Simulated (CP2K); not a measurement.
# SiHBrO (SMILES O[Si]Br), step by step

Wanted: a structure relaxation (AM1), then vibrational wavenumbers of SiHBrO. 

The results are computed with CP2K 2026.2.

7 further runs of the same task are left out: 2 that didn't finish, 5 set aside as unsound or not needed.

## Step 1: Starting point

The species is SiHBrO (4 atoms), meant as a singlet with charge 0. SMILES: `O[Si]Br`. Geometry: relaxed at PBE0-D4/def2-TZVP. The run starts from this shape.

Bond lengths: O1–Si2 1.636 Å, Si2–Br3 2.289 Å, O1–H4 0.963 Å. Angles: O1–Si2–Br3 101.2°, Si2–O1–H4 120.7°.

## Step 2: A structure relaxation at AM1 (run 1)

The input, molecule.xyz:

```xyz
4

O     -0.885200     0.465100    -0.454500
Si    -0.590500    -0.799600     0.539800
Br     1.692600    -0.725200     0.691600
H     -0.161400     0.999400    -0.797200
```

The input, molecule.inp:

```
&GLOBAL
   PROJECT_NAME molecule
   RUN_TYPE GEO_OPT
   PRINT_LEVEL LOW
&END
&FORCE_EVAL
   METHOD QS
   &DFT
      ! Quickstep
      &QS
         METHOD AM1
         EPS_DEFAULT 1.0E-10
         &SE
            &COULOMB
               CUTOFF [angstrom] 50
               RC_RANGE [angstrom] 0
            &END
            &EXCHANGE
               CUTOFF [angstrom] 50
               RC_RANGE [angstrom] 0
            &END
         &END
      &END
      &POISSON
         PERIODIC NONE
         POISSON_SOLVER ANALYTIC
      &END
      ! self-consistent field
      &SCF
         SCF_GUESS ATOMIC
         EPS_SCF 1.0E-07
         MAX_SCF 80
         ADDED_MOS 2
         &DIAGONALIZATION
            ALGORITHM STANDARD
         &END
         &MIXING
            METHOD DIRECT_P_MIXING
            ALPHA 0.4
         &END
      &END
      ! extra output
      &PRINT
         &MOMENTS
            PERIODIC F
            REFERENCE COM
            MAX_MOMENT 1
         &END
         &MULLIKEN OFF
         &END
         &HIRSHFELD OFF
         &END
      &END
   &END
   &SUBSYS
      ! box in angstrom
      &CELL
         ABC 18.6 17.8 17.5
         PERIODIC NONE
      &END
      &TOPOLOGY
         COORD_FILE_NAME molecule.xyz
         COORD_FILE_FORMAT XYZ
         &CENTER_COORDINATES
         &END
      &END
   &END
&END
! ionic moves
&MOTION
   &GEO_OPT
      OPTIMIZER BFGS
      MAX_ITER 100
      MAX_FORCE 1.0E-04
      RMS_FORCE 6.7E-05
   &END
   ! extra output
   &PRINT
      &TRAJECTORY
         &EACH
            GEO_OPT 1
         &END
      &END
      &FORCES ON
         &EACH
            GEO_OPT 1
         &END
      &END
      &RESTART OFF
      &END
      &RESTART_HISTORY OFF
      &END
   &END
&END
```

Launch:

```bash
$ OMP_NUM_THREADS=1 cp2k.psmp -i molecule.inp -o molecule.out
```

Log, cut to the lines that bear on the results:

```text
CP2K| version string:                                       CP2K version 2026.2
[...]
 GLOBAL| Method name                                                        CP2K
[...]
 GLOBAL| Run type                                                        GEO_OPT
[...]
                             - Atoms:                                          4
[...]
                             - Spherical basis functions:                     13
[...]
 Number of electrons:                                                         18
[...]
     1 P_Mix/Diag. 0.40E+00    0.0     0.64550089       -25.8916461080 -2.59E+01
[...]
  *** SCF run converged in    26 steps ***
[...]
 ENERGY| Total FORCE_EVAL ( QS ) energy [hartree]            -28.366576732195668
[...]
 OPT| Step number                                                              0
[...]
 OPT| Total energy [hartree]                                      -28.3665767322
[...]
 OPT| Step number                                                              7
[...]
 OPT| Total energy [hartree]                                      -28.3726382766
[...]
 OPT| Step number                                                              8
[...]
 OPT| Total energy [hartree]                                      -28.3726384994
[...]
 ***                    GEOMETRY OPTIMIZATION COMPLETED                      ***
[...]
    14 DIIS/Diag.  0.67E-07    0.0     0.00000005       -28.3726384994 -4.97E-14
  *** SCF run converged in    14 steps ***
  Core-core repulsion energy [eV]:                            632.13727258412791
  Core Hamiltonian energy [eV]:                             -1308.58473690951678
  Two-electron integral energy [eV]:                         -191.22258580770244
  Electronic energy [eV]:                                   -1404.19602981336811
  Total energy [eV]:                                         -772.05875722924020
  Atomic reference energy [eV]:                               769.51376780143710
  Heat of formation [kcal/mol]:                               -58.68885508143805
[...]
 SE_DIPOLE| Moment [Debye]          0.75451034      -1.13671591       0.93854130
 SE_DIPOLE| Derivative [a.u.]       0.00000000       0.00000000       0.00000000
 ENERGY| Total FORCE_EVAL ( QS ) energy [hartree]            -28.372638499354409
[...]
```

It took 0.79 s on 1 thread of Arm Neoverse N1, shared host; peak memory 0.14 GiB.

Step by step:

```csv
step,energy from the first frame kept (eV),largest force (eV/Å)
1,0.0000,1.5699
2,-0.0438,0.1519
3,-0.0482,0.1690
4,-0.0499,0.1935
5,-0.0514,0.1169
6,-0.0518,0.0534
7,-0.0518,0.0196
8,-0.0518,0.0053
9,-0.0518,0.0053
```

After the run. Bond lengths: O1–Si2 1.713 Å, Si2–Br3 2.259 Å, O1–H4 0.949 Å. Angles: O1–Si2–Br3 105.7°, Si2–O1–H4 125.6°.

## Step 3: The harmonic vibrations at AM1 (run 2)

The input, molecule.xyz:

```xyz
4

O      8.005802     9.295530     8.324546
Si     8.373224     7.982618     9.362481
Br    10.622864     7.978563     9.571183
H      8.638809     9.883389     7.932690
```

The input, mol.inp:

```
&GLOBAL
  PROJECT_NAME mol
  RUN_TYPE VIBRATIONAL_ANALYSIS
  PRINT_LEVEL LOW
&END

&VIBRATIONAL_ANALYSIS
  DX 0.02
  INTENSITIES T
  NPROC_REP 1
  &PRINT
    &PROGRAM_RUN_INFO ON
    &END
  &END
&END

&FORCE_EVAL
  METHOD Quickstep
  &DFT
    CHARGE 0
    MULTIPLICITY 1
    &QS
      METHOD AM1
      EPS_DEFAULT 1.0E-10
      &SE
        &COULOMB
          CUTOFF [angstrom] 50
          RC_RANGE [angstrom] 0
        &END
        &EXCHANGE
          CUTOFF [angstrom] 50
          RC_RANGE [angstrom] 0
        &END
      &END
    &END
    &POISSON
      PERIODIC NONE
      POISSON_SOLVER ANALYTIC
    &END
    &SCF
      SCF_GUESS ATOMIC
      EPS_SCF 1.0E-08
      MAX_SCF 80
      ADDED_MOS 2
      &DIAGONALIZATION
        ALGORITHM STANDARD
      &END
      &MIXING
        METHOD DIRECT_P_MIXING
        ALPHA 0.4
      &END
    &END
    &PRINT
      &MOMENTS
        PERIODIC F
        REFERENCE COM
        MAX_MOMENT 1
      &END
      &MULLIKEN OFF
      &END
      &HIRSHFELD OFF
      &END
    &END
  &END
  &SUBSYS
    &CELL
      ABC [angstrom] 18.6 17.9 17.6
      PERIODIC NONE
    &END
    &TOPOLOGY
      COORD_FILE_NAME molecule.xyz
      COORD_FILE_FORMAT XYZ
      &CENTER_COORDINATES
      &END
    &END
  &END
&END
```

Launch:

```bash
$ OMP_NUM_THREADS=1 cp2k.psmp -i mol.inp -o mol.out
```

Log, cut to the lines that bear on the results:

```text
CP2K| version string:                                       CP2K version 2026.2
[...]
 GLOBAL| Method name                                                        CP2K
[...]
 GLOBAL| Run type                                           VIBRATIONAL_ANALYSIS
[...]
                             - Atoms:                                          4
[...]
                             - Spherical basis functions:                     13
[...]
  Dipole moment [Debye]
    X=   -0.00298243 Y=   -0.00806635 Z=   -0.02558136     Total=     0.02698827
 VIB|
[...]
 VIB|Frequency (cm^-1)  2.0011288380E+02    3.5552164535E+02    4.9792747995E+02
 VIB|IR int (KM/Mole)   2.0598512689E+01    7.5442933400E+01    2.9488780330E+02
[...]
 VIB|Frequency (cm^-1)  8.0731687092E+02    9.6238727695E+02    3.5679390739E+03
 VIB|IR int (KM/Mole)   2.3650354914E+02    7.1865427335E+01    1.2099104909E+02
[...]
```

Wall time 2 s (1 thread of Arm Neoverse N1, shared host); peak memory 0.14 GiB.

## Step 4: What came out

| quantity | value |
| --- | --- |
| run 1, AM1: total energy at the end | -28.37264 Eh |
| run 1, AM1: dipole moment | 1.66 D |
| run 1, AM1: heat of formation | -58.7 kcal/mol |
| run 2, AM1: lowest harmonic wavenumber | 200 cm⁻¹ |
| run 2, AM1: highest harmonic wavenumber | 3568 cm⁻¹ |
| run 2, AM1: zero-point energy | 38.2 kJ/mol |

**Reading.** The optimisation (run 1, AM1) took 8 steps. All 6 modes (run 2, AM1) are real, so the shape is a minimum at this level.
